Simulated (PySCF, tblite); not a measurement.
# C7H7O+: diradical character

What do calculations give for the diradical character of C7H7O+ (`Cc1ccc([O+])cc1`)?

Programs: tblite 0.8.0 and PySCF 2.14.0, with routines of our own; each step states its level. All values are computed. Atoms count from 0.

## (1) The starting structure

15 atoms, charge 1, high-spin multiplicity 3; geometry from: distance geometry.

## (2) Relaxing the molecule with GFN2-xTB, multiplicity 3

What the job is given:

```
{"job": {"kind": "relax", "method": "GFN2-xTB"}, "charge": 1, "multiplicity": 3}
O      3.327800    -0.459700     0.498900
C      1.965400    -0.281300     0.294700
C      1.117300    -1.370200     0.312800
C     -0.248500    -1.182400     0.107100
C     -0.690000     0.109900    -0.108400
C     -2.170400     0.279300    -0.327200
C      0.169700     1.197500    -0.124700
C      1.521900     1.008200     0.079400
H      1.531500    -2.370500     0.489200
H     -0.908700    -2.040600     0.122400
H     -2.565100     1.067300     0.377000
H     -2.687800    -0.689500    -0.135400
H     -2.308100     0.652000    -1.347600
H     -0.225700     2.208900    -0.300000
H      2.170600     1.871000     0.061900
```

Run with:

```sh
OMP_NUM_THREADS=1 python exch_run.py task.json out
```

This one command runs all jobs of the session in turn.

Log:

```text
step      E/eV     max force
  0    -598.74571    9.028
  1    -600.13349    1.789
  2    -600.18075    0.908
  3    -600.20240    0.608
  4    -600.21854    0.396
  5    -600.22959    0.284
  6    -600.23879    0.269
  7    -600.24544    0.174
  8    -600.24968    0.159
  9    -600.25206    0.105
 10    -600.25326    0.072
 11    -600.25389    0.055
 12    -600.25438    0.064
 13    -600.25488    0.066
 14    -600.25527    0.047
 15    -600.25548    0.040
 16    -600.25561    0.037
 17    -600.25577    0.038
 18    -600.25597    0.043
 19    -600.25614    0.035
 20    -600.25625    0.025
 21    -600.25633    0.024
 22    -600.25640    0.024
 23    -600.25647    0.021
 24    -600.25650    0.013
```

Relaxation path:

| step | energy from step 0 (eV) | largest force (eV/Å) |
| --- | --- | --- |
| 0 | 0.0000 | 9.0279 |
| 1 | -1.3878 | 1.7892 |
| 2 | -1.4350 | 0.9080 |
| 3 | -1.4567 | 0.6076 |
| 4 | -1.4728 | 0.3960 |
| 5 | -1.4839 | 0.2836 |
| 6 | -1.4931 | 0.2693 |
| 7 | -1.4997 | 0.1739 |
| 8 | -1.5040 | 0.1593 |
| 9 | -1.5063 | 0.1051 |
| 10 | -1.5075 | 0.0722 |
| 11 | -1.5082 | 0.0549 |
| 12 | -1.5087 | 0.0643 |
| 13 | -1.5092 | 0.0665 |
| 14 | -1.5096 | 0.0469 |
| 15 | -1.5098 | 0.0402 |
| 16 | -1.5099 | 0.0369 |
| 17 | -1.5101 | 0.0382 |
| 18 | -1.5103 | 0.0432 |
| 19 | -1.5104 | 0.0347 |
| 20 | -1.5105 | 0.0248 |
| 21 | -1.5106 | 0.0236 |
| 22 | -1.5107 | 0.0240 |
| 23 | -1.5108 | 0.0205 |
| 24 | -1.5108 | 0.0133 |

Close pairs (by a distance rule), those that changed most:

| bond | before (Å) | after (Å) | change (Å) |
| --- | --- | --- | --- |
| O0–C1 | 1.389 | 1.204 | -0.185 |
| C1–C7 | 1.381 | 1.471 | +0.091 |
| C1–C2 | 1.380 | 1.470 | +0.090 |
| C2–C3 | 1.394 | 1.349 | -0.045 |
| C4–C5 | 1.506 | 1.464 | -0.042 |
| C5–H10 | 1.128 | 1.093 | -0.035 |
| C6–C7 | 1.381 | 1.347 | -0.034 |
| C3–C4 | 1.383 | 1.414 | +0.031 |

The end geometry stands in the next job.

## (3) Relaxing the molecule at PBE0-D3(BJ)/def2-SVP, multiplicity 3

What the job is given:

```
{"job": {"kind": "geom", "xc": "PBE0", "basis": "def2-SVP", "d3": "d3bj", "grid": 1, "mult": 3}, "charge": 1, "multiplicity": 3}
O      3.296454    -0.445385     0.481924
C      2.115517    -0.288944     0.308843
C      1.131027    -1.380789     0.311376
C     -0.188528    -1.182656     0.116214
C     -0.761089     0.089990    -0.109881
C     -2.195331     0.295799    -0.319575
C      0.158014     1.168090    -0.121351
C      1.482908     1.017237     0.068188
H      1.570148    -2.354478     0.485928
H     -0.847680    -2.044874     0.133473
H     -2.576197     1.078226     0.342389
H     -2.771245    -0.614359    -0.177864
H     -2.379513     0.670628    -1.332317
H     -0.229408     2.167652    -0.293325
H      2.185995     1.839743     0.062256
```

Log:

```text
step   0  E = -345.14199890  max force = 0.082850
step   1  E = -345.15500031  max force = 0.023585
step   2  E = -345.15532700  max force = 0.018304
step   3  E = -345.15629755  max force = 0.006230
step   4  E = -345.15624760  max force = 0.003756
step   5  E = -345.15634711  max force = 0.002071
step   6  E = -345.15628492  max force = 0.007518
step   7  E = -345.15635324  max force = 0.001879
step   8  E = -345.15635672  max force = 0.000474
step   9  E = -345.15635806  max force = 0.000360
optimisation converged
```

Run time: 10 min. Hardware: 1 thread of Intel Xeon at 2.50GHz, shared host; peak memory 0.56 GiB.

The steps of the relaxation: (the energy doesn't fall at every step)

| step | energy from step 0 (eV) | largest force component (eV/Å) |
| --- | --- | --- |
| 0 | 0.0000 | 4.2603 |
| 1 | -0.3538 | 1.2128 |
| 2 | -0.3627 | 0.9412 |
| 3 | -0.3891 | 0.3204 |
| 4 | -0.3877 | 0.1931 |
| 5 | -0.3904 | 0.1065 |
| 6 | -0.3887 | 0.3866 |
| 7 | -0.3906 | 0.0966 |
| 8 | -0.3907 | 0.0244 |
| 9 | -0.3907 | 0.0185 |

Distances of close pairs at the start and the end, largest changes first:

| bond | before (Å) | after (Å) | change (Å) |
| --- | --- | --- | --- |
| C6–C7 | 1.347 | 1.432 | +0.085 |
| C2–C3 | 1.349 | 1.431 | +0.083 |
| O0–C1 | 1.204 | 1.237 | +0.034 |
| C4–C5 | 1.464 | 1.490 | +0.026 |
| C1–C7 | 1.471 | 1.447 | -0.024 |
| C1–C2 | 1.470 | 1.447 | -0.023 |
| C7–H14 | 1.082 | 1.095 | +0.012 |
| C2–H8 | 1.082 | 1.094 | +0.012 |

The final coordinates are the input of the step that follows.

| at the end point | value |
| --- | --- |
| point group (found at 0.08 Å tolerance) | C1 |
| ⟨S²⟩ | 2.028 |

## (4) Relaxing the molecule at PBE0-D3(BJ)/def2-SVP, multiplicity 1 (broken symmetry allowed)

What the job is given:

```
{"job": {"kind": "geom", "xc": "PBE0", "basis": "def2-SVP", "d3": "d3bj", "grid": 1, "mult": 1, "from_first": true, "bs": true}, "charge": 1, "multiplicity": 1}
O      3.344908    -0.452456     0.474699
C      2.130113    -0.290623     0.303185
C      1.187916    -1.388567     0.316887
C     -0.213312    -1.176693     0.115533
C     -0.764514     0.096033    -0.107009
C     -2.223664     0.303609    -0.326203
C      0.136390     1.176673    -0.120199
C      1.545414     1.013053     0.075980
H      1.578438    -2.396613     0.487562
H     -0.875917    -2.048211     0.137912
H     -2.617099     1.072831     0.356304
H     -2.794742    -0.620980    -0.176497
H     -2.409945     0.659081    -1.353313
H     -0.246935     2.189324    -0.286757
H      2.214021     1.879420     0.058196
```

Log:

```text
step   0  E = -345.18765357  max force = 0.068183
step   1  E = -345.20110340  max force = 0.027631
step   2  E = -345.20247673  max force = 0.026394
step   3  E = -345.20499341  max force = 0.006982
step   4  E = -345.20471455  max force = 0.011020
step   5  E = -345.20532029  max force = 0.001670
step   6  E = -345.20533069  max force = 0.001466
step   7  E = -345.20534012  max force = 0.000520
step   8  E = -345.20534197  max force = 0.000245
optimisation converged
```

It took 7.1 min on 1 thread of Intel Xeon at 2.50GHz, shared host; peak memory 0.57 GiB.

The steps of the relaxation: (the energy doesn't fall at every step)

| step | energy from step 0 (eV) | largest force component (eV/Å) |
| --- | --- | --- |
| 0 | 0.0000 | 3.5061 |
| 1 | -0.3660 | 1.4208 |
| 2 | -0.4034 | 1.3572 |
| 3 | -0.4718 | 0.3590 |
| 4 | -0.4643 | 0.5667 |
| 5 | -0.4807 | 0.0859 |
| 6 | -0.4810 | 0.0754 |
| 7 | -0.4813 | 0.0267 |
| 8 | -0.4813 | 0.0126 |

Close pairs (by a distance rule), those that changed most:

| bond | before (Å) | after (Å) | change (Å) |
| --- | --- | --- | --- |
| C6–C7 | 1.432 | 1.354 | -0.078 |
| C2–C3 | 1.431 | 1.356 | -0.075 |
| C1–C2 | 1.447 | 1.488 | +0.041 |
| C1–C7 | 1.447 | 1.487 | +0.040 |
| C4–C6 | 1.407 | 1.439 | +0.032 |
| C3–C4 | 1.405 | 1.436 | +0.031 |
| O0–C1 | 1.237 | 1.208 | -0.029 |
| C4–C5 | 1.490 | 1.465 | -0.025 |

Where it ended (Å):

```
O     3.25108   -0.43336    0.45177
C     2.06379   -0.27737    0.28986
C     1.12831   -1.43428    0.31155
C    -0.20163   -1.24302    0.12594
C    -0.71944    0.07856   -0.09117
C    -2.15499    0.27876   -0.30185
C     0.15251    1.22329   -0.11989
C     1.48649    1.07349    0.06064
H     1.57010   -2.42036    0.48244
H    -0.90012   -2.08298    0.14033
H    -2.52891    1.09159    0.34748
H    -2.75414   -0.62891   -0.16966
H    -2.30444    0.66749   -1.33077
H    -0.28555    2.21044   -0.28834
H     2.18801    1.91256    0.04795
```

| at the end point | value |
| --- | --- |
| point group (found at 0.08 Å tolerance) | C1 |
| ⟨S²⟩ | 0.000 |

## (5) Diradical character: CASSCF and SC-NEVPT2/def2-SVP (2,2), geometry of multiplicity 3

Settings changed since step 4:

```diff
@@ -1,2 +1,2 @@
-{"job": {"kind": "geom", "xc": "PBE0", "basis": "def2-SVP", "d3": "d3bj", "grid": 1, "mult": 1, "from_first": true, "bs": true}, "charge": 1, "multiplicity": 1}
+{"job": {"kind": "cas", "basis": "def2-SVP", "active": "magnetic"}, "charge": 1, "high_spin_multiplicity": 3}
 O      3.344908    -0.452456     0.474699
```

With the program's defaults for keys left out, this is: CASSCF and SC-NEVPT2/def2-SVP spin states, gas phase.

Log:

```text
start orbitals: natural orbitals of the high-spin HF determinant (converged)
active space: 2 electrons in 2 orbitals, 27 closed; orbitals optimised for multiplicities 3 1
macro   0  E = -343.3607000285  dE =  0.000e+00  |g| = 4.287e-01
macro   1  E = -343.3961202156  dE = -3.542e-02  |g| = 4.142e-01
macro   2  E = -343.4118788576  dE = -1.576e-02  |g| = 1.126e-01
macro   3  E = -343.4147509718  dE = -2.872e-03  |g| = 7.900e-02
macro   4  E = -343.4154827216  dE = -7.317e-04  |g| = 2.606e-02
macro   5  E = -343.4156061451  dE = -1.234e-04  |g| = 1.477e-02
macro   6  E = -343.4156316240  dE = -2.548e-05  |g| = 8.635e-03
macro   7  E = -343.4156417868  dE = -1.016e-05  |g| = 3.423e-03
macro   8  E = -343.4156432723  dE = -1.485e-06  |g| = 1.489e-03
macro   9  E = -343.4156437689  dE = -4.966e-07  |g| = 7.492e-04
macro  10  E = -343.4156438995  dE = -1.307e-07  |g| = 5.361e-04
macro  11  E = -343.4156439844  dE = -8.486e-08  |g| = 2.641e-04
CASSCF converged, mean energy = -343.4156439844
2S+1 = 3  root 0  E(CAS) = -343.40001773  E(NEVPT2) = -344.45774211  occupations 1.000 1.000
2S+1 = 1  root 0  E(CAS) = -343.43127024  E(NEVPT2) = -344.50866370  occupations 1.865 0.135
2S+1 = 1  root 1  E(CAS) = -343.28227026  E(NEVPT2) = -344.45797609  occupations 1.052 0.948
2S+1 = 1  root 2  E(CAS) = -343.19616543  E(NEVPT2) = -344.39248568  occupations 1.866 0.134
D(spin-spin) = 0.0755 cm-1, E/D = 0.111
D(spin-orbit) = 0.0000 cm-1, D(total) = 0.0755 cm-1, E/D = 0.111
```

Wall time 40 s (1 thread of Intel Xeon at 2.50GHz, shared host); peak memory 0.47 GiB.

Key values:

| quantity | value |
| --- | --- |
| low less high spin (NEVPT2) | -32.0 kcal/mol |
| diradical index y0 | 0.13 |
| zero-field D | 0.075 cm⁻¹ |

Mulliken spin populations of the high-spin state:

O0 0.16; C1 0.01; C2 0.59; C3 0.23; C4 0.21; C5 0.00; C6 0.22; C7 0.56; H8 0.00; H9 0.00; H10 0.01; H11 0.00; H12 0.01; H13 0.00; H14 0.00

## (6) Diradical character: CASSCF and SC-NEVPT2/def2-SVP (4,4), geometry of multiplicity 3

Settings changed since step 5:

```diff
@@ -1,2 +1,2 @@
-{"job": {"kind": "cas", "basis": "def2-SVP", "active": "magnetic"}, "charge": 1, "high_spin_multiplicity": 3}
+{"job": {"kind": "cas", "basis": "def2-SVP", "active": "natural", "max": 8}, "charge": 1, "high_spin_multiplicity": 3}
 O      3.344908    -0.452456     0.474699
```

With the program's defaults for keys left out, this is: CASSCF and SC-NEVPT2/def2-SVP spin states, gas phase.

Log:

```text
start orbitals: natural orbitals of the high-spin HF determinant (converged)
active space: 4 electrons in 4 orbitals, 26 closed; orbitals optimised for multiplicities 3 1
macro   0  E = -343.4515900958  dE =  0.000e+00  |g| = 1.558e-01
macro   1  E = -343.4575694573  dE = -5.979e-03  |g| = 7.338e-02
macro   2  E = -343.4602426699  dE = -2.673e-03  |g| = 5.143e-02
macro   3  E = -343.4611556326  dE = -9.130e-04  |g| = 2.628e-02
macro   4  E = -343.4614562961  dE = -3.007e-04  |g| = 1.606e-02
macro   5  E = -343.4615042076  dE = -4.791e-05  |g| = 7.056e-03
macro   6  E = -343.4615138929  dE = -9.685e-06  |g| = 2.514e-03
macro   7  E = -343.4615148472  dE = -9.542e-07  |g| = 8.405e-04
macro   8  E = -343.4615149582  dE = -1.110e-07  |g| = 2.861e-04
macro   9  E = -343.4615149803  dE = -2.213e-08  |g| = 1.371e-04
CASSCF converged, mean energy = -343.4615149803
2S+1 = 3  root 0  E(CAS) = -343.44508486  E(NEVPT2) = -344.45960734  occupations 1.915 1.003 1.000 0.082
2S+1 = 3  root 1  E(CAS) = -343.32824183  E(NEVPT2) = -344.35972823  occupations 1.941 1.016 1.000 0.043
2S+1 = 1  root 0  E(CAS) = -343.47794511  E(NEVPT2) = -344.50221900  occupations 1.872 1.870 0.190 0.067
2S+1 = 1  root 1  E(CAS) = -343.37851641  E(NEVPT2) = -344.42484848  occupations 1.964 1.014 0.986 0.036
2S+1 = 1  root 2  E(CAS) = -343.22895320  E(NEVPT2) = -344.36720255  occupations 1.895 1.778 0.248 0.079
D(spin-spin) = 0.0564 cm-1, E/D = 0.254
D(spin-orbit) = 0.0000 cm-1, D(total) = 0.0564 cm-1, E/D = 0.254
```

It took 22 s on 1 thread of Intel Xeon at 2.50GHz, shared host; peak memory 0.41 GiB.

From this job:

| quantity | value |
| --- | --- |
| J (CASSCF) | -3606 cm⁻¹ |
| J (NEVPT2) | -4676 cm⁻¹ |
| low less high spin (NEVPT2) | -26.7 kcal/mol |
| diradical index y0 | 0.19 |
| zero-field D | 0.056 cm⁻¹ |

## (7) Diradical character: HF/def2-SVP, geometry of multiplicity 3

Settings changed since step 6:

```diff
@@ -1,2 +1,2 @@
-{"job": {"kind": "cas", "basis": "def2-SVP", "active": "natural", "max": 8}, "charge": 1, "high_spin_multiplicity": 3}
+{"job": {"kind": "bs", "xc": "HF", "basis": "def2-SVP", "rks": true, "grid": 1}, "charge": 1, "high_spin_multiplicity": 3}
 O      3.344908    -0.452456     0.474699
```

Level: HF/def2-SVP high-spin, broken-symmetry and restricted single points, gas phase.

Log:

```text
high-spin state, multiplicity 3
final grid: 127272 points
cycle   1  E = -343.0862069489  dE =  2.396e+00  |g| = 7.207e-01  |ddm| = 2.964e+00
cycle   2  E = -343.2366180545  dE = -1.504e-01  |g| = 6.346e-01  |ddm| = 1.705e+00
cycle   3  E = -343.4041287508  dE = -1.675e-01  |g| = 9.489e-02  |ddm| = 9.673e-01
cycle   4  E = -343.4172429114  dE = -1.311e-02  |g| = 5.606e-02  |ddm| = 2.029e-01
cycle   5  E = -343.4237096488  dE = -6.467e-03  |g| = 4.484e-02  |ddm| = 1.108e-01
cycle   6  E = -343.4321247807  dE = -8.415e-03  |g| = 3.230e-02  |ddm| = 1.644e-01
cycle   7  E = -343.4367477276  dE = -4.623e-03  |g| = 1.229e-02  |ddm| = 1.598e-01
cycle   8  E = -343.4372116460  dE = -4.639e-04  |g| = 5.718e-03  |ddm| = 3.575e-02
cycle   9  E = -343.4373034537  dE = -9.181e-05  |g| = 2.663e-03  |ddm| = 1.878e-02
cycle  10  E = -343.4373244036  dE = -2.095e-05  |g| = 1.792e-03  |ddm| = 9.023e-03
cycle  11  E = -343.4373369481  dE = -1.254e-05  |g| = 1.360e-03  |ddm| = 6.923e-03
cycle  12  E = -343.4373478451  dE = -1.090e-05  |g| = 1.013e-03  |ddm| = 7.282e-03
cycle  13  E = -343.4373539015  dE = -6.056e-06  |g| = 8.768e-04  |ddm| = 4.200e-03
cycle  14  E = -343.4373608410  dE = -6.940e-06  |g| = 8.385e-04  |ddm| = 4.761e-03
cycle  15  E = -343.4373655108  dE = -4.670e-06  |g| = 8.407e-04  |ddm| = 3.101e-03
cycle  16  E = -343.4373645213  dE =  9.895e-07  |g| = 8.367e-04  |ddm| = 6.493e-04
cycle  17  E = -343.4373631972  dE =  1.324e-06  |g| = 8.302e-04  |ddm| = 9.203e-04
cycle  18  E = -343.4373468121  dE =  1.639e-05  |g| = 7.144e-04  |ddm| = 1.185e-02
cycle  19  E = -343.4373175831  dE =  2.923e-05  |g| = 4.469e-04  |ddm| = 3.080e-02
cycle  20  E = -343.4373081763  dE =  9.407e-06  |g| = 2.627e-04  |ddm| = 2.282e-02
cycle  21  E = -343.4373077594  dE =  4.169e-07  |g| = 1.334e-04  |ddm| = 3.509e-03
cycle  22  E = -343.4373074438  dE =  3.156e-07  |g| = 8.838e-05  |ddm| = 4.629e-03
cycle  23  E = -343.4373074391  dE =  4.665e-09  |g| = 2.850e-05  |ddm| = 1.561e-03
converged SCF energy = -343.4373074391

broken-symmetry state, M_S = 0, start: spins of the second site flipped
final grid: 58744 points
cycle   1  E = -343.3894782317  dE = -3.281e-02  |g| = 8.176e-02  |ddm| = 2.186e-01
cycle   2  E = -343.4031092557  dE = -1.363e-02  |g| = 5.634e-02  |ddm| = 1.407e-01
cycle   3  E = -343.4140275453  dE = -1.092e-02  |g| = 3.410e-02  |ddm| = 1.800e-01
cycle   4  E = -343.4177245998  dE = -3.697e-03  |g| = 1.972e-02  |ddm| = 1.165e-01
cycle   5  E = -343.4194604342  dE = -1.736e-03  |g| = 1.635e-02  |ddm| = 7.137e-02
cycle   6  E = -343.4204910443  dE = -1.031e-03  |g| = 1.576e-02  |ddm| = 4.121e-02
cycle   7  E = -343.4208256266  dE = -3.346e-04  |g| = 1.613e-02  |ddm| = 1.252e-02
cycle   8  E = -343.4184330599  dE =  2.393e-03  |g| = 1.132e-02  |ddm| = 1.278e-01
cycle   9  E = -343.4179619321  dE =  4.711e-04  |g| = 7.398e-03  |ddm| = 7.175e-02
cycle  10  E = -343.4180984341  dE = -1.365e-04  |g| = 4.183e-03  |ddm| = 2.647e-02
cycle  11  E = -343.4181721270  dE = -7.369e-05  |g| = 1.710e-03  |ddm| = 2.652e-02
cycle  12  E = -343.4181804202  dE = -8.293e-06  |g| = 7.738e-04  |ddm| = 6.751e-03
cycle  13  E = -343.4181812679  dE = -8.477e-07  |g| = 3.784e-04  |ddm| = 2.881e-03
cycle  14  E = -343.4181815230  dE = -2.551e-07  |g| = 1.803e-04  |ddm| = 1.979e-03
cycle  15  E = -343.4181815528  dE = -2.975e-08  |g| = 9.112e-05  |ddm| = 7.920e-04
cycle  16  E = -343.4181815705  dE = -1.773e-08  |g| = 3.582e-05  |ddm| = 3.726e-04
cycle  17  E = -343.4181815725  dE = -2.028e-09  |g| = 1.788e-05  |ddm| = 1.156e-04
converged SCF energy = -343.4181815725

<S^2> high spin = 2.1800, broken symmetry = 1.2801
E(HS) - E(BS) = -4197.64 cm-1
J_noodleman = 4197.64 cm-1
J_unprojected = 2098.82 cm-1
J_yamaguchi = 4664.91 cm-1

restricted closed-shell singlet
final grid: 58744 points
cycle   1  E = -343.2387888452  dE = -3.586e-02  |g| = 5.514e-01  |ddm| = 1.266e+00
cycle   2  E = -343.2772797371  dE = -3.849e-02  |g| = 5.101e-01  |ddm| = 1.219e+00
cycle   3  E = -343.3545594995  dE = -7.728e-02  |g| = 1.240e-01  |ddm| = 5.448e-01
cycle   4  E = -343.3815270461  dE = -2.697e-02  |g| = 1.099e-01  |ddm| = 3.058e-01
cycle   5  E = -343.4002896294  dE = -1.876e-02  |g| = 8.656e-02  |ddm| = 2.536e-01
cycle   6  E = -343.4184528214  dE = -1.816e-02  |g| = 6.750e-02  |ddm| = 3.487e-01
cycle   7  E = -343.4272093066  dE = -8.756e-03  |g| = 2.670e-02  |ddm| = 3.616e-01
cycle   8  E = -343.4277049119  dE = -4.956e-04  |g| = 1.727e-02  |ddm| = 8.218e-02
cycle   9  E = -343.4279731544  dE = -2.682e-04  |g| = 3.940e-03  |ddm| = 7.128e-02
cycle  10  E = -343.4279792438  dE = -6.089e-06  |g| = 1.362e-03  |ddm| = 1.255e-02
cycle  11  E = -343.4279807395  dE = -1.496e-06  |g| = 4.792e-04  |ddm| = 3.396e-03
cycle  12  E = -343.4279810333  dE = -2.937e-07  |g| = 2.565e-04  |ddm| = 1.828e-03
cycle  13  E = -343.4279810772  dE = -4.393e-08  |g| = 1.209e-04  |ddm| = 6.546e-04
cycle  14  E = -343.4279810888  dE = -1.163e-08  |g| = 2.986e-05  |ddm| = 5.014e-04
cycle  15  E = -343.4279810893  dE = -4.619e-10  |g| = 8.173e-06  |ddm| = 8.471e-05
converged SCF energy = -343.4279810893
```

Wall time 20 s (1 thread of Intel Xeon at 2.50GHz, shared host); peak memory 0.41 GiB.

The high-spin determinant is itself spin-contaminated (⟨S²⟩ 2.18 against 2.00), which the projection doesn't allow for.

J and the spin gap of this run are not to be taken as properties: a closed-shell solution lies below the broken-symmetry one.

From this job:

| quantity | value |
| --- | --- |
| closed shell less high spin | 5.9 kcal/mol |

[end of part 1 of 4]
